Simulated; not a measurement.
# Ga2S3: a trial structure relaxed

Aim: relax Ga2S3 from this start, Zr3Ga2 type (P4/mbm, No. 127), and see where it ends.

Computed with an electronic-structure code (DFT PBE, scalar-relativistic, plane waves, PAW, unless a step's input says otherwise).

### Step 1. Starting point

It takes space group P4/mbm (No. 127, tetragonal). Conventional cell: a = 7.793 Å, b = 7.793 Å, c = 3.915 Å, α = 90.00°, β = 90.00°, γ = 90.00°. Ga (site symmetry m2m) has 1 Ga at 2.65 Å and 8 S at 2.95 to 3.11 Å as nearest neighbours. S (site symmetry 4/m) is surrounded by 4 Ga at 3.11 Å. Around S (site symmetry m2m) lie 6 Ga at 2.95 to 3.08 Å.

Structure file:

```cif
data_structure
_symmetry_space_group_name_H-M 'P 1'
_symmetry_Int_Tables_number 1
_cell_length_a 7.7931
_cell_length_b 7.7931
_cell_length_c 3.9151
_cell_angle_alpha 90.000
_cell_angle_beta 90.000
_cell_angle_gamma 90.000
_cell_volume 237.77
loop_
_atom_site_label
_atom_site_type_symbol
_atom_site_fract_x
_atom_site_fract_y
_atom_site_fract_z
_atom_site_occupancy
Ga1 Ga 0.38000 0.88000 0.00000 1
Ga2 Ga 0.12000 0.38000 0.00000 1
Ga3 Ga 0.62000 0.12000 0.00000 1
Ga4 Ga 0.88000 0.62000 0.00000 1
S1 S 0.00000 0.00000 0.00000 1
S2 S 0.50000 0.50000 0.00000 1
S3 S 0.18000 0.68000 0.50000 1
S4 S 0.32000 0.18000 0.50000 1
S5 S 0.82000 0.32000 0.50000 1
S6 S 0.68000 0.82000 0.50000 1
```

### Step 2. A first look at the start

File input.yaml:

```yaml
crystal:
  lattice:
    - [7.7931004685, 0.0, 0.0]
    - [0.0, 7.7931004685, 0.0]
    - [0.0, 0.0, 3.9151077602]
  atoms:
    - { symbol: Ga, position: [0.38, 0.88, 0.0] }
    - { symbol: Ga, position: [0.12, 0.38, 0.0] }
    - { symbol: Ga, position: [0.62, 0.12, 0.0] }
    - { symbol: Ga, position: [0.88, 0.62, 0.0] }
    - { symbol: S, position: [0.0, 0.0, 0.0] }
    - { symbol: S, position: [0.5, 0.5, 0.0] }
    - { symbol: S, position: [0.18, 0.68, 0.5] }
    - { symbol: S, position: [0.32, 0.18, 0.5] }
    - { symbol: S, position: [0.82, 0.32, 0.5] }
    - { symbol: S, position: [0.68, 0.82, 0.5] }
basis:
  ecutwfc: 420
kpoints:
  mp_grid: { grid: [4, 4, 6] }
hamiltonian:
  xc: pbe
scf:
  occupations: { method: gaussian, width: 0.1 }
  lower_state_search: "off"
output:
  forces: true
  stress: true
  eigenvalues: true
```

The run is started by

```
$ dft run input.yaml --threads 1 --pin off --max-ram 2560MiB --backend cpu --events-out ev --progress --plain --runs-dir out
```

Output (excerpt; [...] marks lines left out):

```text
Warning: RAYON_NUM_THREADS=1 ignored (pool sized by the plan → 1); use --threads N
[...]
Pseudopotentials: kind: paw
Pseudopotential: Ga, paw, valence charge 13, recommended cutoff 420 eV (normal), Ga.paw
Pseudopotential: S, paw, valence charge 6, recommended cutoff 420 eV (normal), S.paw
Functional definition: PBE
[...]
Crystal: 10 atoms, lattice volume = 237.774 Å³
Basis set: ecut = 420 eV, 4685 PW (Γ), exchange–correlation on 108×108×54 points (8 copies of the dense FFT grid, shifted against one another)
Bands: 54, of which v1, the nominal top of the filled ones, is band 44 counted from 1 (43 counted from 0)
Symmetry: 16 space group operations
Space group: P4/mbm (ITA 127), of the structure as read, at distance tolerance 6.2e-5 Å
[...]
Entropy (-TS):   -0.068576 eV (-6.858 meV/atom)
Fermi energy:    4.499251 eV
[...]
--- Forces (eV/Å), atoms counted from 1 ---
  atom   1  Ga    -0.85484778    -0.85484778     0.00000000
  atom   2  Ga     0.85484778    -0.85484778     0.00000000
  atom   3  Ga     0.85484778     0.85484778     0.00000000
  atom   4  Ga    -0.85484778     0.85484778     0.00000000
  atom   5  S      0.00000000    -0.00000000     0.00000000
  atom   6  S      0.00000000     0.00000000     0.00000000
  atom   7  S      0.01371014     0.01371014     0.00000000
  atom   8  S     -0.01371014     0.01371014     0.00000000
[...]
--- Stress (GPa, compression-positive) ---
       -9.637536       0.000000       0.000000
        0.000000      -9.637536       0.000000
        0.000000       0.000000      -9.932958
  P = ⅓ Tr σ = -9.7360 GPa (-97.360 kbar)
--- Band table (eV; the first three rows and the last of 24) ---
[...]
```

Run time: 41 s. Hardware: 1 thread of AMD EPYC (Zen 3), shared host; peak memory 0.58 GiB.

The probe gives pressure -9.7 GPa, largest force 1.21 eV/Å, gap on this mesh none (metal). With stress or forces this large, a rough relaxation on a coarse mesh goes ahead of the careful one.

(Continued in part 2 of 4.)
